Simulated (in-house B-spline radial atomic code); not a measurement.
# No¹⁶⁺: excited configurations in jj coupling

Wanted: excitation energies of No¹⁶⁺ as differences of total energies (ΔSCF).

Method: Dirac-Hartree-Fock, average of configuration, Fermi nucleus, basis-set limit. Code: in-house B-spline radial atomic code version 1.

## Step 1: Starting point

```
element       : nobelium (Z = 102)
charge        : +16
electrons     : 86
configuration : 1s2 2s2 2p6 3s2 3p6 3d10 4s2 4p6 4d10 4f14 5s2 5p6 5d10 5f-6 6s2
Hamiltonian   : Dirac-Coulomb
nucleus       : Fermi, rms radius 5.899 fm
```

In configurations, a minus sign after the shell means j = l − 1/2 and a plus sign j = l + 1/2; the count of electrons follows.

The run's settings:

```ini
Z = 102
electrons = 86.0
configuration = 1s2 2s2 2p6 3s2 3p6 3d10 4s2 4p6 4d10 4f14 5s2 5p6 5d10 5f-6 6s2
hamiltonian = dirac
method = hf
spin_polarised = False
nucleus = fermi
rms_radius = 5.8989240695087215
mass_number = 259
atomic_mass = 259.100998364
speed_of_light = 137.035999084
```

This reference run was done before. Its total energy is -36663.080273 hartree, and its levels are (the highest eight at most):

```
orbital  occupation  energy (eV)  <r> (bohr)
  4f7/2           8      -977.99      0.2961
  5s1/2           2      -832.67      0.5450
  5p1/2           2      -744.97      0.5607
  5p3/2           4      -625.03      0.6318
  5d3/2           4      -496.70      0.6747
  5d5/2           6      -467.64      0.6963
  6s1/2           2      -346.93       1.045
  5f5/2           6      -319.09      0.8004
```

## Step 2: 1s2 2s2 2p6 3s2 3p6 3d10 4s2 4p6 4d10 4f14 5s2 5p6 5d-4 5d+5 5f-3 5f+3 5g-1 6s2

Settings: those of step 1 with these lines changed.

```diff
@@ -2,3 +2,3 @@
 electrons = 86.0
-configuration = 1s2 2s2 2p6 3s2 3p6 3d10 4s2 4p6 4d10 4f14 5s2 5p6 5d10 5f-6 6s2
+configuration = 1s2 2s2 2p6 3s2 3p6 3d10 4s2 4p6 4d10 4f14 5s2 5p6 5d-4 5d+5 5f-3 5f+3 5g-1 6s2
 hamiltonian = dirac
```

From the run's result record (rounded, not every field):

```text
{
  "status": "converged",
  "scf [iteration, energy, orbital gradient]": [
    [1, -36601.9650869, 2.62],
    [2, -36643.3413243, 0.812],
    [3, -36651.3093745, 0.222],
    [4, -36651.918984, 0.0721],
    [5, -36651.972431, 0.0252],
    [6, -36651.9806629, 0.00699],
    [7, -36651.9810655, 0.00018],
    [8, -36651.9810658, 9.43e-06],
    [9, -36651.9810658, 8.74e-07]
  ],
  "energy [hartree]": {"total": -36651.9810658, "kinetic": 47858.600477, "nuclear": -96342.0897453, "coulomb": 12379.1344533, "exact_exchange": -547.626250902},
  "breit [hartree]": {"gaunt": 61.60851, "retardation": -6.39467, "frequency_dependence": -1.655274},
  "qed [hartree]": {"self_energy": 54.01636, "uehling": -16.03038, "wichmann_kroll": 0.9476074},
  "recoil [hartree]": 0.04152751,
  "total_with_corrections [hartree]": -36559.4473868,
  "orbitals [hartree, bohr; first row names the columns]": [
    ["name", "occ", "eps", "<r>"],
    ["1s1/2", 2.0, -5539.4623, 0.01162],
    ["2s1/2", 2.0, -1095.5935, 0.047827],
    ["2p1/2", 2.0, -1060.1273, 0.038106],
    ["2p3/2", 4.0, -821.54393, 0.049761],
    ["3s1/2", 2.0, -298.14125, 0.12522],
    ["3p1/2", 2.0, -281.83767, 0.11692],
    ["3p3/2", 4.0, -224.89667, 0.13765],
    ["3d3/2", 4.0, -199.87298, 0.11813],
    ["3d5/2", 6.0, -189.16023, 0.12405],
    ["4s1/2", 2.0, -91.166111, 0.26961],
    ["4p1/2", 2.0, -83.514896, 0.26645],
    ["4p3/2", 4.0, -67.69923, 0.30446],
    ["4d3/2", 4.0, -55.751701, 0.29763],
    ["4d5/2", 6.0, -52.935596, 0.30887],
    ["4f5/2", 6.0, -37.208206, 0.29053],
    ["4f7/2", 8.0, -36.405051, 0.2956],
    ["5s1/2", 2.0, -30.902593, 0.54356],
    ["5p1/2", 2.0, -27.613173, 0.55841],
    ["5p3/2", 4.0, -23.240722, 0.62979],
    ["5d3/2", 4.0, -18.330069, 0.67053],
    ["5d5/2", 5.0, -17.582498, 0.69239],
    ["5f5/2", 3.0, -11.936044, 0.79248],
    ["5f7/2", 3.0, -11.70896, 0.8051],
    ["5g7/2", 1.0, -6.7306584, 1.1493],
    ["6s1/2", 2.0, -12.885737, 1.0386]
  ],
  "sum_r [bohr^k]": {"-1": 944.8831, "1": 30.97388, "2": 19.69904},
  "energy_minus_base [hartree]": 11.0992073,
  "energy_minus_base_with_corrections [hartree]": 11.0786481
}
```

It took 0.7 s on 1 thread, shared host.

energy_minus_base is the energy less that of the reference run.

## Step 3: 1s2 2s2 2p6 3s2 3p6 3d10 4s2 4p6 4d10 4f14 5s2 5p6 5d10 5f-1 5f+5 6s2

The run's settings:

```ini
Z = 102
electrons = 86.0
configuration = 1s2 2s2 2p6 3s2 3p6 3d10 4s2 4p6 4d10 4f14 5s2 5p6 5d10 5f-1 5f+5 6s2
hamiltonian = dirac
method = hf
spin_polarised = False
nucleus = fermi
rms_radius = 5.8989240695087215
mass_number = 259
atomic_mass = 259.100998364
speed_of_light = 137.035999084
```

Main fields:

```text
{
  "status": "converged",
  "scf [iteration, energy, orbital gradient]": [
    [1, -36613.7151964, 2.62],
    [2, -36655.2678113, 0.769],
    [3, -36661.7555915, 0.226],
    [4, -36662.2787433, 0.0774],
    [5, -36662.3303037, 0.0243],
    [6, -36662.3371897, 0.00711],
    [7, -36662.337547, 0.000188],
    [8, -36662.3375472, 1.14e-05],
    [9, -36662.3375472, 4.35e-07]
  ],
  "energy [hartree]": {"total": -36662.3375472, "kinetic": 47867.8339655, "nuclear": -96391.068467, "coulomb": 12411.2642333, "exact_exchange": -550.367278977},
  "breit [hartree]": {"gaunt": 61.61681, "retardation": -6.397637, "frequency_dependence": -1.655456},
  "qed [hartree]": {"self_energy": 54.01573, "uehling": -16.02966, "wichmann_kroll": 0.947566},
  "recoil [hartree]": 0.04152411,
  "total_with_corrections [hartree]": -36569.7986695,
  "orbitals [hartree, bohr; first row names the columns]": [
    ["name", "occ", "eps", "<r>"],
    ["1s1/2", 2.0, -5538.9726, 0.01162],
    ["2s1/2", 2.0, -1095.1112, 0.047828],
    ["2p1/2", 2.0, -1059.6358, 0.038106],
    ["2p3/2", 4.0, -821.06853, 0.049762],
    ["3s1/2", 2.0, -297.70952, 0.12523],
    ["3p1/2", 2.0, -281.3834, 0.11693],
    ["3p3/2", 4.0, -224.48236, 0.13767],
    ["3d3/2", 4.0, -199.39996, 0.11814],
    ["3d5/2", 6.0, -188.75606, 0.12407],
    ["4s1/2", 2.0, -90.795386, 0.26968],
    ["4p1/2", 2.0, -83.129817, 0.26654],
    ["4p3/2", 4.0, -67.344362, 0.30459],
    ["4d3/2", 4.0, -55.37059, 0.29775],
    ["4d5/2", 6.0, -52.597188, 0.30871],
    ["4f5/2", 6.0, -36.792423, 0.29086],
    ["4f7/2", 8.0, -36.073992, 0.29585],
    ["5s1/2", 2.0, -30.646459, 0.54477],
    ["5p1/2", 2.0, -27.271661, 0.55912],
    ["5p3/2", 4.0, -23.096043, 0.63198],
    ["5d3/2", 4.0, -17.934523, 0.67273],
    ["5d5/2", 6.0, -17.457062, 0.69629],
    ["5f5/2", 1.0, -11.661619, 0.80004],
    ["5f7/2", 5.0, -11.588014, 0.81115],
    ["6s1/2", 2.0, -12.76669, 1.0442]
  ],
  "sum_r [bohr^k]": {"-1": 945.3632, "1": 30.64063, "2": 18.93001},
  "energy_minus_base [hartree]": 0.742725893,
  "energy_minus_base_with_corrections [hartree]": 0.727365375
}
```

Wall time 0.62 s (1 thread, shared host).

## Step 4: Configuration 1s2 2s2 2p6 3s2 3p6 3d10 4s2 4p6 4d10 4f14 5s2 5p6 5d10 5f-4 5f+2 6s2

Settings: those of step 3 with these lines changed.

```diff
@@ -2,3 +2,3 @@
 electrons = 86.0
-configuration = 1s2 2s2 2p6 3s2 3p6 3d10 4s2 4p6 4d10 4f14 5s2 5p6 5d10 5f-1 5f+5 6s2
+configuration = 1s2 2s2 2p6 3s2 3p6 3d10 4s2 4p6 4d10 4f14 5s2 5p6 5d10 5f-4 5f+2 6s2
 hamiltonian = dirac
```

Main fields:

```text
{
  "status": "converged",
  "scf [iteration, energy, orbital gradient]": [
    [1, -36613.9843639, 2.62],
    [2, -36655.5154453, 0.772],
    [3, -36662.0985977, 0.227],
    [4, -36662.6284986, 0.0773],
    [5, -36662.680009, 0.0243],
    [6, -36662.6870502, 0.00721],
    [7, -36662.6874199, 0.000204],
    [8, -36662.68742, 1.36e-05],
    [9, -36662.6874201, 5.97e-07]
  ],
  "energy [hartree]": {"total": -36662.68742, "kinetic": 47868.7502485, "nuclear": -96395.066146, "coulomb": 12413.8969844, "exact_exchange": -550.268506884},
  "breit [hartree]": {"gaunt": 61.62644, "retardation": -6.397558, "frequency_dependence": -1.655281},
  "qed [hartree]": {"self_energy": 54.01406, "uehling": -16.02956, "wichmann_kroll": 0.9475593},
  "recoil [hartree]": 0.04152298,
  "total_with_corrections [hartree]": -36570.1402273,
  "orbitals [hartree, bohr; first row names the columns]": [
    ["name", "occ", "eps", "<r>"],
    ["1s1/2", 2.0, -5538.9319, 0.01162],
    ["2s1/2", 2.0, -1095.0677, 0.047828],
    ["2p1/2", 2.0, -1059.5933, 0.038106],
    ["2p3/2", 4.0, -821.02418, 0.049762],
    ["3s1/2", 2.0, -297.66922, 0.12523],
    ["3p1/2", 2.0, -281.36713, 0.11694],
    ["3p3/2", 4.0, -224.42801, 0.13767],
    ["3d3/2", 4.0, -199.40676, 0.11815],
    ["3d5/2", 6.0, -188.68196, 0.12406],
    ["4s1/2", 2.0, -90.761644, 0.26968],
    ["4p1/2", 2.0, -83.107223, 0.26653],
    ["4p3/2", 4.0, -67.307585, 0.30458],
    ["4d3/2", 4.0, -55.352783, 0.29781],
    ["4d5/2", 6.0, -52.554197, 0.30867],
    ["4f5/2", 6.0, -36.81995, 0.29071],
    ["4f7/2", 8.0, -35.996614, 0.296],
    ["5s1/2", 2.0, -30.620903, 0.54489],
    ["5p1/2", 2.0, -27.337113, 0.56007],
    ["5p3/2", 4.0, -23.022023, 0.63187],
    ["5d3/2", 4.0, -18.127754, 0.67391],
    ["5d5/2", 6.0, -17.295729, 0.69625],
    ["5f5/2", 4.0, -11.702122, 0.79997],
    ["5f7/2", 2.0, -11.531642, 0.81268],
    ["6s1/2", 2.0, -12.757231, 1.0447]
  ],
  "sum_r [bohr^k]": {"-1": 945.4024, "1": 30.61769, "2": 18.88777},
  "energy_minus_base [hartree]": 0.392853022,
  "energy_minus_base_with_corrections [hartree]": 0.385807582
}
```

Run time: 0.63 s. Hardware: 1 thread, shared host.

Radial density 4πr²n(r) and radial functions P(r) = rR(r):

```csv
r (bohr),4πr²n,5f7/2,6s1/2
0.00129,54.63,0.0000,0.1323
0.00196,83.81,0.0000,0.1591
0.00298,119.5,0.0000,0.1802
0.00452,153.0,0.0000,0.1838
0.00687,169.3,0.0001,0.1512
0.0104,159.0,0.0003,0.0627
0.0159,145.5,0.0015,-0.0888
0.0241,172.3,0.0065,-0.2393
0.0366,202.5,0.0251,-0.2419
0.0557,170.5,0.0860,0.0396
0.0846,188.2,0.2407,0.3672
0.129,175.8,0.5120,0.1051
0.195,135.2,0.6996,-0.4979
0.297,132.9,0.3627,-0.0229
0.451,56.87,-0.5757,0.7437
0.686,46.03,-1.2419,-0.3307
1.04,14.06,-0.9273,-1.2260
1.58,1.073,-0.2730,-0.5249
2.41,0.005838,-0.0209,-0.0416
3.66,4.797e-07,-0.0002,-0.0004
```

Clear maxima of the radial density (full grid of the record): 0.0069, 0.037, 0.10, 0.24 bohr.

## Step 5: The excitation energies

| net move | configuration | energy above the reference (eV) | with Breit, QED, recoil (eV) | largest <r> (bohr) |
| --- | --- | --- | --- | --- |
| 2×5f5/2 → 2×5f7/2 | 1s2 2s2 2p6 3s2 3p6 3d10 4s2 4p6 4d10 4f14 5s2 5p6 5d10 5f-4 5f+2 6s2 | 10.690 | 10.498 | 1.04 |
| 5×5f5/2 → 5×5f7/2 | 1s2 2s2 2p6 3s2 3p6 3d10 4s2 4p6 4d10 4f14 5s2 5p6 5d10 5f-1 5f+5 6s2 | 20.211 | 19.793 | 1.04 |
| 5d5/2, 3×5f5/2 → 3×5f7/2, 5g7/2 | 1s2 2s2 2p6 3s2 3p6 3d10 4s2 4p6 4d10 4f14 5s2 5p6 5d-4 5d+5 5f-3 5f+3 5g-1 6s2 | 302.02 | 301.47 | 1.15 |

**Reading.** The energies run from 10.690 eV (2×5f5/2 → 2×5f7/2) to 302.02 eV (5d5/2, 3×5f5/2 → 3×5f7/2, 5g7/2). These are averages over configurations, without correlation, not spectroscopic levels.
